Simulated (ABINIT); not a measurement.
# GdO (Pm-3m) in ABINIT: Hubbard U by linear response with WC+U

Aim: the Hubbard U by linear response of GdO with WC+U.

All numbers are computed with ABINIT 10.8.3 (patched build); they aren't measurements. Logs are shortened: lines on timing, memory, paths and dates and some standing lists are left out, and cuts for length are marked. The log counts tension as positive stress, the text compression.

### Step 1. The crystal as given

Symmetry: Pm-3m, No. 221, cubic system. The conventional cell has a = 2.802 Å, b = 2.802 Å, c = 2.802 Å, α = 90.00°, β = 90.00°, γ = 90.00°. Gd (site symmetry m-3m) has 8 O at 2.43 Å as nearest neighbours. O (site symmetry m-3m) has 8 Gd at 2.43 Å as nearest neighbours.

The cell comes from a database or a generator and needn't be the stable form of this composition.

### Step 2. Hubbard U by linear response, WC+U, collinear spin, ferromagnetic start

File run.abi:

```
ndtset 4

pp_dirpath "./"
pseudos "Gd.GGA_PBE-JTH.xml, O.GGA_PBE-JTH.xml"

structure "poscar:POSCAR"
natom 2

ecut 19.0
pawecutdg 38.0
pawxcdev 0

kptopt 2
ngkpt 4 4 4
nshiftk 1
shiftk 0.0 0.0 0.0

ixc 23

nband 21
occopt 3
tsmear 0.05 eV

nsppol 2
spinat
     0.0000000000     0.0000000000     7.0000000000
     0.0000000000     0.0000000000     0.0000000000
nsym 1

usepawu 1
lpawu 3 -1
upawu 0.0 0.0 eV
jpawu 0.0 0.0 eV
dmatpuopt 2

nstep 120
diemix 0.1
tolvrs 1.0e-9

prteig 0
prtebands 0
prtden 0
prtwf 0

irdwfk 1
macro_uj 1
pawujat 1
pawujv1 -0.15 eV
pawujv2 -0.05 eV
pawujv3 0.05 eV
pawujv4 0.15 eV
```

File POSCAR:

```
GdO
1.0
    2.8018137600      0.0000000000      0.0000000000
    0.0000000000      2.8018137600      0.0000000000
    0.0000000000      0.0000000000      2.8018137600
Gd O
1 1
Direct
    0.0000000000      0.0000000000      0.0000000000  Gd
    0.5000000000      0.5000000000      0.5000000000  O
```

File gs.abi:

```
pp_dirpath "./"
pseudos "Gd.GGA_PBE-JTH.xml, O.GGA_PBE-JTH.xml"

structure "poscar:POSCAR"
natom 2

ecut 19.0
pawecutdg 38.0
pawxcdev 0

kptopt 2
ngkpt 4 4 4
nshiftk 1
shiftk 0.0 0.0 0.0

ixc 23

nband 21
occopt 3
tsmear 0.05 eV

nsppol 2
spinat
     0.0000000000     0.0000000000     7.0000000000
     0.0000000000     0.0000000000     0.0000000000
nsym 1

usepawu 1
lpawu 3 -1
upawu 0.0 0.0 eV
jpawu 0.0 0.0 eV
dmatpuopt 2

nstep 120
diemix 0.1
tolvrs 1.0e-9

prteig 0
prtebands 0
prtden 0
```

Potentials or basis: JTH PAW PBE v2.0.

Command:

```console
abinit gs.abi > log 2>&1
ln -s gso_WFK runi_DS1_WFK
ln -s gso_WFK runi_DS2_WFK
ln -s gso_WFK runi_DS3_WFK
ln -s gso_WFK runi_DS4_WFK
abinit run.abi > log 2>&1
lruj runo_DS1_LRUJ.nc runo_DS2_LRUJ.nc runo_DS3_LRUJ.nc runo_DS4_LRUJ.nc > lruj.log 2>&1
```

run.abo:

```text
.Version 10.8.3 of ABINIT
 DATASET    1 : space group P1 (#  1); Bravais aP (primitive triclinic)
================================================================================
 Values of the parameters that define the memory need for DATASET  1.
     intxc =       0    ionmov =       0      iscf =      17    lmnmax =      32
     lnmax =       8     mgfft =      24  mpssoang =       4    mqgrid =    3001
     natom =       2  nloc_mem =       2    nspden =       2   nspinor =       1
    nsppol =       2      nsym =       1    n1xccc =       1    ntypat =       2
    occopt =       3   xclevel =       2
       mpw =         592          nfft =       13824          nkpt =          36
 PAW method is used; the additional fine FFT grid is defined by:
   mgfftf=        30    nfftf =     27000
================================================================================
================================================================================
[... 29 lines left out ...]
 DATASET    4 : space group P1 (#  1); Bravais aP (primitive triclinic)
================================================================================
 Values of the parameters that define the memory need for DATASET  4.
     intxc =       0    ionmov =       0      iscf =      17    lmnmax =      32
     lnmax =       8     mgfft =      24  mpssoang =       4    mqgrid =    3001
     natom =       2  nloc_mem =       2    nspden =       2   nspinor =       1
    nsppol =       2      nsym =       1    n1xccc =       1    ntypat =       2
    occopt =       3   xclevel =       2
       mpw =         592          nfft =       13824          nkpt =          36
 PAW method is used; the additional fine FFT grid is defined by:
   mgfftf=        30    nfftf =     27000
================================================================================
================================================================================

--------------------------------------------------------------------------------
------------- Echo of variables that govern the present computation ------------
--------------------------------------------------------------------------------
 -outvars: echo values of preprocessed input variables --------
            acell      1.0000000000E+00  1.0000000000E+00  1.0000000000E+00 Bohr
              amu      1.57250000E+02  1.59994000E+01
         atvshift1      -0.00551   -0.00551   -0.00551   -0.00551   -0.00551
                        -0.00551   -0.00551   -0.00551   -0.00551   -0.00551
                        -0.00551   -0.00551   -0.00551   -0.00551    0.00000
                         0.00000    0.00000    0.00000    0.00000    0.00000
                         0.00000    0.00000    0.00000    0.00000    0.00000
                         0.00000    0.00000    0.00000
         atvshift2      -0.00184   -0.00184   -0.00184   -0.00184   -0.00184
                        -0.00184   -0.00184   -0.00184   -0.00184   -0.00184
                        -0.00184   -0.00184   -0.00184   -0.00184    0.00000
                         0.00000    0.00000    0.00000    0.00000    0.00000
                         0.00000    0.00000    0.00000    0.00000    0.00000
                         0.00000    0.00000    0.00000
         atvshift3       0.00184    0.00184    0.00184    0.00184    0.00184
                         0.00184    0.00184    0.00184    0.00184    0.00184
                         0.00184    0.00184    0.00184    0.00184    0.00000
                         0.00000    0.00000    0.00000    0.00000    0.00000
                         0.00000    0.00000    0.00000    0.00000    0.00000
                         0.00000    0.00000    0.00000
         atvshift4       0.00551    0.00551    0.00551    0.00551    0.00551
                         0.00551    0.00551    0.00551    0.00551    0.00551
                         0.00551    0.00551    0.00551    0.00551    0.00000
                         0.00000    0.00000    0.00000    0.00000    0.00000
                         0.00000    0.00000    0.00000    0.00000    0.00000
                         0.00000    0.00000    0.00000
           diemix      1.00000000E-01
             ecut      1.90000000E+01 Hartree
           irdwfk           1
              ixc          23
           jdtset        1    2    3    4
           kptopt           2
         kptrlatt        4    0    0      0    4    0      0    0    4
          kptrlen      2.11786426E+01
            lpawu           3      -1
         macro_uj        1
            natom           2
            nband          21
        natvshift        7
           ndtset           4
            ngfft          24      24      24
          ngfftdg          30      30      30
             nkpt          36
           nspden           2
           nsppol           2
            nstep         120
             nsym           1
           ntypat           2
           occopt           3
        pawecutdg      3.80000000E+01 Hartree
           pawujv1    -5.5123983263E-03 Hartree
           pawujv2    -1.8374661088E-03 Hartree
           pawujv3     1.8374661088E-03 Hartree
           pawujv4     5.5123983263E-03 Hartree
         pawxcdev           0
           prtden           0
        prtebands           0
           prteig           0
            prtwf           0
            rprim      5.2946606622E+00  0.0000000000E+00  0.0000000000E+00
                       0.0000000000E+00  5.2946606622E+00  0.0000000000E+00
                       0.0000000000E+00  0.0000000000E+00  5.2946606622E+00
          spgroup           1
           spinat      0.0000000000E+00  0.0000000000E+00  7.0000000000E+00
                       0.0000000000E+00  0.0000000000E+00  0.0000000000E+00
           tolvrs      1.00000000E-09
           tsmear      1.83746611E-03 Hartree
            typat      1  2
          usepawu           1
           useylm           1
           xangst      0.0000000000E+00  0.0000000000E+00  0.0000000000E+00
                       1.4009068800E+00  1.4009068800E+00  1.4009068800E+00
            xcart      0.0000000000E+00  0.0000000000E+00  0.0000000000E+00
                       2.6473303311E+00  2.6473303311E+00  2.6473303311E+00
             xred      0.0000000000E+00  0.0000000000E+00  0.0000000000E+00
                       5.0000000000E-01  5.0000000000E-01  5.0000000000E-01
            znucl       64.00000    8.00000

================================================================================

 chkinp: Checking input parameters for consistency, jdtset=   1.

 chkinp: Checking input parameters for consistency, jdtset=   2.
[... 40 lines left out ...]
 getcut: wavevector=  0.0000  0.0000  0.0000  ngfft=  30  30  30
         ecut(hartree)=     38.000   => boxcut(ratio)=   2.04186

--- Pseudopotential description ------------------------------------------------
- pspini: atom type   1  psp file is ./Gd.GGA_PBE-JTH.xml
 Pseudopotential format is: paw10
 basis_size (lnmax)=  8 (lmn_size= 32), orbitals=   0   0   1   1   2   2   3   3
 Spheres core radius: rc_sph= 2.51208759
 Shapefunction is SIN type: shapef(r)=[sin(pi*r/rshp)/(pi*r/rshp)]**2
 Radius for shape functions =  2.31972311
 Compensation charge density is not taken into account in XC energy/potential

- pspini: atom type   2  psp file is ./O.GGA_PBE-JTH.xml
 Pseudopotential format is: paw10
 basis_size (lnmax)=  4 (lmn_size=  8), orbitals=   0   0   1   1
 Spheres core radius: rc_sph= 1.41465230
 Shapefunction is SIN type: shapef(r)=[sin(pi*r/rshp)/(pi*r/rshp)]**2
 Radius for shape functions =  1.20231231
 Compensation charge density is not taken into account in XC energy/potential

   2.10471357E+03                                ecore*ucvol(ha*bohr**3)
--------------------------------------------------------------------------------

-inwffil : will read wavefunctions from disk file runi_DS1_WFK

 ******************************************
 DFT+U Method used: FLL
 ******************************************
[... 601 lines left out ...]
     iter   Etot(hartree)      deltaE(h)  residm     nres2   difmagsph maxmagsph
 ETOT  1  -128.77386792406    -1.288E+02 4.242E-08 3.379E-04 7.034E+00 7.034E+00
 ETOT  2  -128.77386638598     1.538E-06 4.304E-10 1.348E-04 1.758E-04 7.034E+00
 ETOT  3  -128.77386526190     1.124E-06 3.313E-06 1.801E-05 2.885E-04 7.033E+00
 ETOT  4  -128.77386525159     1.031E-08 4.275E-07 2.835E-05 8.896E-05 7.033E+00
 ETOT  5  -128.77386531826    -6.666E-08 1.606E-07 7.880E-06 9.195E-05 7.033E+00
 ETOT  6  -128.77386537377    -5.551E-08 3.129E-07 8.424E-06 4.272E-05 7.033E+00
 ETOT  7  -128.77386539890    -2.514E-08 2.801E-09 1.622E-05 9.573E-06 7.033E+00
 ETOT  8  -128.77386535459     4.431E-08 1.445E-07 1.200E-06 8.348E-05 7.033E+00
 ETOT  9  -128.77386535672    -2.124E-09 1.220E-09 2.144E-07 9.305E-06 7.033E+00
 ETOT 10  -128.77386535679    -6.719E-11 8.907E-12 2.250E-07 5.558E-07 7.033E+00
[... 54 further cycles ...]
 ETOT 65  -128.77386535815    -3.982E-11 3.462E-12 2.044E-09 1.414E-08 7.033E+00
 ETOT 66  -128.77386535842    -2.629E-10 4.140E-12 1.849E-09 7.723E-08 7.033E+00
 ETOT 67  -128.77386535966    -1.244E-09 2.826E-11 1.177E-09 5.562E-07 7.033E+00
 ETOT 68  -128.77386535962     3.803E-11 3.426E-12 1.384E-09 1.905E-07 7.033E+00
 ETOT 69  -128.77386535948     1.480E-10 3.110E-12 1.524E-09 2.095E-07 7.033E+00
 ETOT 70  -128.77386535960    -1.212E-10 1.170E-11 1.217E-09 6.434E-08 7.033E+00
 ETOT 71  -128.77386535959     3.638E-12 1.202E-12 1.278E-09 4.701E-08 7.033E+00
 ETOT 72  -128.77386535956     2.845E-11 1.141E-12 1.266E-09 3.143E-08 7.033E+00
 ETOT 73  -128.77386535956     6.253E-12 6.922E-13 1.078E-09 9.210E-09 7.033E+00
 ETOT 74  -128.77386535938     1.738E-10 2.356E-12 4.269E-10 1.939E-07 7.033E+00
[... 506 lines left out ...]
-Cartesian components of stress tensor (GPa)         [Pressure=  4.4919E+01 GPa]
- sigma(1 1)= -4.49187708E+01  sigma(3 2)= -1.89430733E-04
- sigma(2 2)= -4.49190829E+01  sigma(3 1)=  2.82953732E-05
- sigma(3 3)= -4.49189363E+01  sigma(2 1)= -4.06631059E-05

== END DATASET(S) ==============================================================
================================================================================

 -outvars: echo values of variables after computation  --------
            acell      1.0000000000E+00  1.0000000000E+00  1.0000000000E+00 Bohr
           etotal1    -1.2882643680E+02
           etotal2    -1.2880013652E+02
           etotal3    -1.2877386536E+02
           etotal4    -1.2874762404E+02
            fcart1     1.0095437272E-07  8.0177920508E-09 -7.3744733510E-08
                      -1.0095437272E-07 -8.0177920508E-09  7.3744733510E-08
            fcart2     1.0703432507E-07 -2.8370787056E-07  8.0169312359E-07
                      -1.0703432507E-07  2.8370787056E-07 -8.0169312359E-07
            fcart3     1.1243775350E-07  3.8448253724E-07 -4.5195004937E-07
                      -1.1243775350E-07 -3.8448253724E-07  4.5195004937E-07
            fcart4     1.1842431723E-07  2.5032430100E-08  1.2688182156E-07
                      -1.1842431723E-07 -2.5032430100E-08 -1.2688182156E-07
            rprim      5.2946606622E+00  0.0000000000E+00  0.0000000000E+00
                       0.0000000000E+00  5.2946606622E+00  0.0000000000E+00
                       0.0000000000E+00  0.0000000000E+00  5.2946606622E+00
           strten1    -1.5084861490E-03 -1.5084811668E-03 -1.5084825832E-03
                      -1.1120032242E-10 -4.2296684159E-09 -2.7776186172E-09
           strten2    -1.5145184526E-03 -1.5145030585E-03 -1.5145111643E-03
                      -1.0071363481E-08  4.2157941065E-09 -5.0810361306E-09
           strten3    -1.5206020902E-03 -1.5205968527E-03 -1.5205999405E-03
                       3.3681674619E-09  5.0355845253E-09 -3.2386117002E-09
           strten4    -1.5267579877E-03 -1.5267685942E-03 -1.5267636137E-03
                      -6.4386197466E-09  9.6174018865E-10 -1.3821108773E-09
           xangst      0.0000000000E+00  0.0000000000E+00  0.0000000000E+00
                       1.4009068800E+00  1.4009068800E+00  1.4009068800E+00
             xred      0.0000000000E+00  0.0000000000E+00  0.0000000000E+00
                       5.0000000000E-01  5.0000000000E-01  5.0000000000E-01
 Calculation completed.
```

It took 10 min on 1 thread of Arm Neoverse V1, shared host; peak memory 0.14 GiB.

Results:

| Quantity | Value |
| --- | --- |
| Free energy | -3504.4727 eV |
| Pressure | 44.6 GPa |
| Band gap on the k mesh | none (metal or under the smearing width) |
| Net moment | 7.19 μB per cell |
| Site moments | Gd +7.03; O +0.01 μB |
| Hubbard U from linear response | 5.12 eV |

Eigenvalues of the final occupation matrices:
| site | spin | trace | eigenvalues |
| --- | --- | --- | --- |
| atom 1 | 1 | 6.92 | 0.98 0.98 0.98 0.99 0.99 0.99 1.00 |
| atom 1 | 2 | 0.23 | 0.03 0.03 0.03 0.03 0.04 0.04 0.04 |

Caveat: the k mesh is coarse (spacing up to 0.56 Å⁻¹), so the values aren't converged; the shifted atom has its images in every cell, so this scalar value isn't converged in cell size and belongs to these projectors alone; the pressure on the cell as given is tens of GPa; the PAW data sets were made with another functional, which shifts forces and pressure a little; spin-orbit coupling is left out, which moves the levels of the heavy elements; a cell with one magnetic atom can't hold antiferromagnetic order, which such compounds often take. The state reached can hang on the start; a lower one may exist.
